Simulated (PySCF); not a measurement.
# C₆H₁₁P: a tour of settings

Which settings matter for C₆H₁₁P (`C=CP(C)C1CC1`)?

The runs use PySCF 2.14.0, with density-fitted response routines of our own; the level of theory stands in each step. All values are computed, except where a source is named. Atoms count from 0, in the outputs and in this text.

## 1. Starting geometry

18 atoms, charge 0, multiplicity 1; geometry from: GFN2-xTB.

Bonds of the start (Å): C0–C1 1.32, C1–P2 1.82, P2–C3 1.86, P2–C4 1.84, C4–C5 1.50, C5–C6 1.49, C6–C4 1.50, C0–H7 1.08, C0–H8 1.08, C1–H9 1.08, C3–H10 1.09, C3–H11 1.09, C3–H12 1.09, C4–H13 1.09, C5–H14 1.08, C5–H15 1.08, C6–H16 1.08, C6–H17 1.08.

## 2. Shielding tensors: PBE0/pcSseg-1

What the job is given:

```
{"job": {"kind": "nmr", "xc": "PBE0", "basis": "pcSseg-1"}, "charge": 0, "multiplicity": 1}
C     -1.624488    -1.883805    -0.156983
C     -1.843202    -0.642584     0.246214
P     -0.575449     0.515474     0.848088
C     -1.111536     1.981365    -0.155299
C      0.837502    -0.008332    -0.204338
C      2.208538     0.485940     0.159630
C      1.855790    -0.947448     0.375823
H     -0.631216    -2.297725    -0.211568
H     -2.430717    -2.537230    -0.451761
H     -2.855301    -0.260044     0.321898
H     -2.063527     2.347244     0.225417
H     -1.216965     1.716694    -1.206591
H     -0.368897     2.769915    -0.050302
H      0.606256    -0.110862    -1.261127
H      2.306595     1.118528     1.029829
H      2.890598     0.735393    -0.639848
H      1.711366    -1.285038     1.391831
H      2.295894    -1.691169    -0.272570
```

Level: GIAO PBE0/pcSseg-1 NMR shielding, non-relativistic, gas phase.

Command:

```bash
OMP_NUM_THREADS=1 python probes_run.py task.json out
```

This one command runs all jobs of the session in turn.

Output:

```text
coarse grid: 14960 points
cycle   1  E = -575.9992694823  dE =  7.973e-01  |g| = 4.293e-01  |ddm| = 3.810e+00
cycle   2  E = -575.9928445134  dE =  6.425e-03  |g| = 4.663e-01  |ddm| = 7.828e-01
cycle   3  E = -576.0490028760  dE = -5.616e-02  |g| = 3.734e-02  |ddm| = 4.234e-01
cycle   4  E = -576.0492515333  dE = -2.487e-04  |g| = 2.226e-02  |ddm| = 7.609e-02
cycle   5  E = -576.0493732369  dE = -1.217e-04  |g| = 5.597e-03  |ddm| = 2.615e-02
cycle   6  E = -576.0493802930  dE = -7.056e-06  |g| = 2.209e-03  |ddm| = 6.985e-03
final grid: 138272 points
cycle   7  E = -576.0930425711  dE = -3.627e-05  |g| = 9.827e-03  |ddm| = 3.689e-02
cycle   8  E = -576.0930278803  dE =  1.469e-05  |g| = 1.251e-02  |ddm| = 1.852e-02
cycle   9  E = -576.0930670821  dE = -3.920e-05  |g| = 1.479e-03  |ddm| = 1.073e-02
cycle  10  E = -576.0930676275  dE = -5.454e-07  |g| = 2.597e-04  |ddm| = 1.358e-03
cycle  11  E = -576.0930676441  dE = -1.659e-08  |g| = 8.144e-05  |ddm| = 3.623e-04
cycle  12  E = -576.0930676458  dE = -1.641e-09  |g| = 2.555e-05  |ddm| = 1.190e-04
cycle  13  E = -576.0930676459  dE = -1.576e-10  |g| = 5.489e-06  |ddm| = 2.754e-05
converged SCF energy = -576.0930676459

GIAO shielding tensors (ppm)
atom      isotropic    diamagn.    paramagn.     s11        s22        s33       span
  0 C       59.706     255.473    -195.767    -55.015     64.814    169.318    224.332
  1 C       33.716     264.208    -230.492    -86.657     35.787    152.017    238.674
  2 P      350.292     967.841    -617.550    288.322    353.761    408.792    120.470
  3 C      170.633     253.549     -82.915    159.267    166.735    185.898     26.630
  4 C      171.517     253.761     -82.244    140.905    152.120    221.527     80.622
  5 C      184.333     254.475     -70.142    152.613    180.691    219.697     67.084
  6 C      180.620     253.255     -72.635    149.845    178.602    213.414     63.568
  7 H       25.692      33.847      -8.155     22.792     23.149     31.137      8.345
  8 H       25.733      29.121      -3.389     22.922     24.609     29.667      6.744
  9 H       25.150      31.859      -6.709     22.689     24.172     28.589      5.900
 10 H       30.582      30.563       0.019     26.102     27.373     38.270     12.167
 11 H       30.472      32.267      -1.795     26.566     28.774     36.075      9.509
 12 H       30.396      31.235      -0.839     25.373     28.783     37.032     11.660
 13 H       31.225      34.518      -3.293     25.278     28.807     39.590     14.312
 14 H       31.377      31.856      -0.479     25.131     28.515     40.486     15.355
 15 H       31.070      31.141      -0.071     25.277     26.356     41.578     16.301
 16 H       31.259      31.787      -0.528     25.557     28.232     39.989     14.431
 17 H       30.879      31.198      -0.318     25.449     26.077     41.112     15.664
```

Run time: 25 s. Hardware: 1 thread of Arm Neoverse V1, shared host; peak memory 0.98 GiB.

Shifts follow as δ = σ(reference) − σ, with reference shieldings (ppm) from runs at the same level and on the same kind of geometry: ¹H TMS 31.72, ¹³C TMS 186.9, ³¹P H3PO4 318.4. The references are single molecules in the gas phase, so shifts against H2O, NH3, PH3, H3PO4 or CFCl3 are not on the usual liquid scales and can be off by tens of ppm. Atoms listed in one row are averaged.

```
        atoms                               environment  σ (ppm)  δ (ppm)  δ scaled to CDCl3
           C1                                 alkene CH     33.7    153.2              147.6
           C0                      terminal =CH2 carbon     59.7    127.2              122.3
           C3                 methyl carbon bonded to P    170.6     16.3               14.0
           C4                three-membered-ring carbon    171.5     15.4               13.1
       C5, C6                three-membered-ring carbon    182.5      4.4                2.4
           H9                  hydrogen on an alkene CH    25.15     6.57               6.30
           H7        hydrogen on a terminal =CH2 carbon    25.69     6.02               5.79
           H8        hydrogen on a terminal =CH2 carbon    25.73     5.98               5.75
H10, H11, H12   hydrogen on a methyl carbon bonded to P    30.48     1.23               1.27
     H15, H17  hydrogen on a three-membered-ring carbon    30.97     0.74               0.81
          H13  hydrogen on a three-membered-ring carbon    31.23     0.49               0.57
     H14, H16  hydrogen on a three-membered-ring carbon    31.32     0.40               0.48
           P2                  phosphorus bonded to 3 C    350.3    -31.9                  –
```

The scaled column applies a straight-line fit of computed shieldings to shifts measured in CDCl3 (root-mean-square error 0.16 ppm for H, 1.9 ppm for C).

Charges from the same density, by scheme (e):

```
 atoms  Mulliken    IAO  Hirshfeld  ESP fit
    C0     -0.15  -0.31      -0.10    -0.49
    C1     -0.43  -0.34      -0.10     0.01
    P2      0.44   0.53       0.16    -0.20
    C3     -0.47  -0.61      -0.17    -0.46
    C4     -0.50  -0.33      -0.09     0.26
C5, C6     -0.19  -0.29      -0.09    -0.35
```

Mayer bond orders: C0–C1 1.97, C1–P2 0.94, P2–C3 0.98, P2–C4 0.95, C4–C5 0.94, C5–C6 0.99, C6–C4 0.94.

Ring of atoms C4, C5, C6: NICS(0) -43.9, NICS(1) -8.7, NICS(1)zz -23.0 ppm (means of both faces).

In rings of three or four atoms NICS is ruled by the nearby σ bonds, so it says little on aromaticity.

## 3. Excited states and response: PBE0/def2-SVPD

The job, as its differences from that of step 2:

```diff
@@ -1,2 +1,2 @@
-{"job": {"kind": "nmr", "xc": "PBE0", "basis": "pcSseg-1"}, "charge": 0, "multiplicity": 1}
+{"job": {"kind": "uv", "xc": "PBE0", "basis": "def2-SVPD", "nstates": 6, "ntriplets": 2}, "charge": 0, "multiplicity": 1}
 C     -1.624488    -1.883805    -0.156983
```

With the program's defaults for keys left out, this is: TDDFT PBE0/def2-SVPD, vertical, gas phase, core orbitals frozen in the response.

Output:

```text
coarse grid: 14960 points
cycle   1  E = -575.7576881866  dE =  7.348e-01  |g| = 4.059e-01  |ddm| = 6.390e+00
cycle   2  E = -575.7508257512  dE =  6.862e-03  |g| = 4.462e-01  |ddm| = 1.482e+00
cycle   3  E = -575.8045090723  dE = -5.368e-02  |g| = 3.701e-02  |ddm| = 6.758e-01
cycle   4  E = -575.8047465473  dE = -2.375e-04  |g| = 2.377e-02  |ddm| = 1.238e-01
cycle   5  E = -575.8048940634  dE = -1.475e-04  |g| = 4.820e-03  |ddm| = 5.096e-02
cycle   6  E = -575.8048996903  dE = -5.627e-06  |g| = 1.684e-03  |ddm| = 1.545e-02
final grid: 138272 points
cycle   7  E = -575.8784098334  dE = -4.298e-05  |g| = 9.416e-03  |ddm| = 1.904e-01
cycle   8  E = -575.8783980703  dE =  1.176e-05  |g| = 1.158e-02  |ddm| = 3.264e-02
cycle   9  E = -575.8784333842  dE = -3.531e-05  |g| = 1.156e-03  |ddm| = 1.660e-02
cycle  10  E = -575.8784337178  dE = -3.336e-07  |g| = 2.738e-04  |ddm| = 2.154e-03
cycle  11  E = -575.8784337368  dE = -1.900e-08  |g| = 8.192e-05  |ddm| = 7.664e-04
cycle  12  E = -575.8784337386  dE = -1.824e-09  |g| = 2.728e-05  |ddm| = 2.343e-04
cycle  13  E = -575.8784337388  dE = -1.828e-10  |g| = 6.286e-06  |ddm| = 6.632e-05
converged SCF energy = -575.8784337388

Static polarisability (au): isotropic 96.642, principal 76.894 103.654 109.379

Singlet excitations
state   eV       nm        f      main configurations
  1   5.4128    229.1   0.16120   H->L 0.95
  2   6.1770    200.7   0.07029   H->L+1 0.95
  3   6.4635    191.8   0.02296   H->L+2 0.74, H->L+3 0.23
  4   6.5839    188.3   0.03430   H->L+3 0.69, H->L+2 0.21
  5   6.7811    182.8   0.04385   H-1->L 0.67, H->L+4 0.12, H-3->L 0.10
  6   6.8965    179.8   0.02170   H->L+4 0.68, H->L+5 0.08

Triplet excitations (Tamm-Dancoff, eV): 3.9520 5.1740
```

Wall time 39 s (1 thread of Arm Neoverse V1, shared host); peak memory 0.96 GiB.

Frontier orbitals and where they lie:

```
orbital     eV                       atoms
 HOMO−3  -8.68   C4 22 %, C1 18 %, C5 15 %
 HOMO−2  -8.33   C6 29 %, C4 22 %, C5 12 %
 HOMO−1  -7.99   C1 27 %, C0 18 %, C5 13 %
   HOMO  -6.41   P2 48 %, C0 13 %, C1 13 %
   LUMO  -0.12   C0 31 %, C1 30 %, P2 12 %
 LUMO+1   0.80    P2 20 %, C3 16 %, C6 8 %
 LUMO+2   0.99  H13 13 %, C5 11 %, C3 10 %
```

With each of the 6 states as a Gaussian band of 0.4 eV half-width at 1/e, the curve within the window shown has maxima at 228 nm (ε 6,600), 190 nm (ε 5,200) L/(mol cm). Beyond the last state computed it falls off for lack of states. The curve at chosen wavelengths:

nm, ε (L/mol/cm) and a bar:
```
      172       1274 ###
      175       2184 ########
      179       3514 ##############
      182       4337 ###################
      186       4984 ######################
      189       5147 #######################
      192       5110 #######################
      196       4828 #####################
      199       4478 ###################
      203       3922 ################
      206       3578 ###############
      209       3445 ##############
      213       3747 ################
      216       4324 ###################
      220       5332 ########################
      223       6031 ###########################
      226       6488 ##############################
      230       6550 ##############################
      233       6174 ############################
      237       5247 #######################
      240       4381 ###################
      243       3491 ##############
      247       2414 #########
      250       1749 #####
      254       1077 ##
      257        720
```

Ground-state properties from the same run:

```
           property  computed
  dipole moment (D)      1.23
polarisability (Å³)     14.32
 HOMO–LUMO gap (eV)      6.29
      −ε(HOMO) (eV)      6.41
```

[end of part 1 of 3]
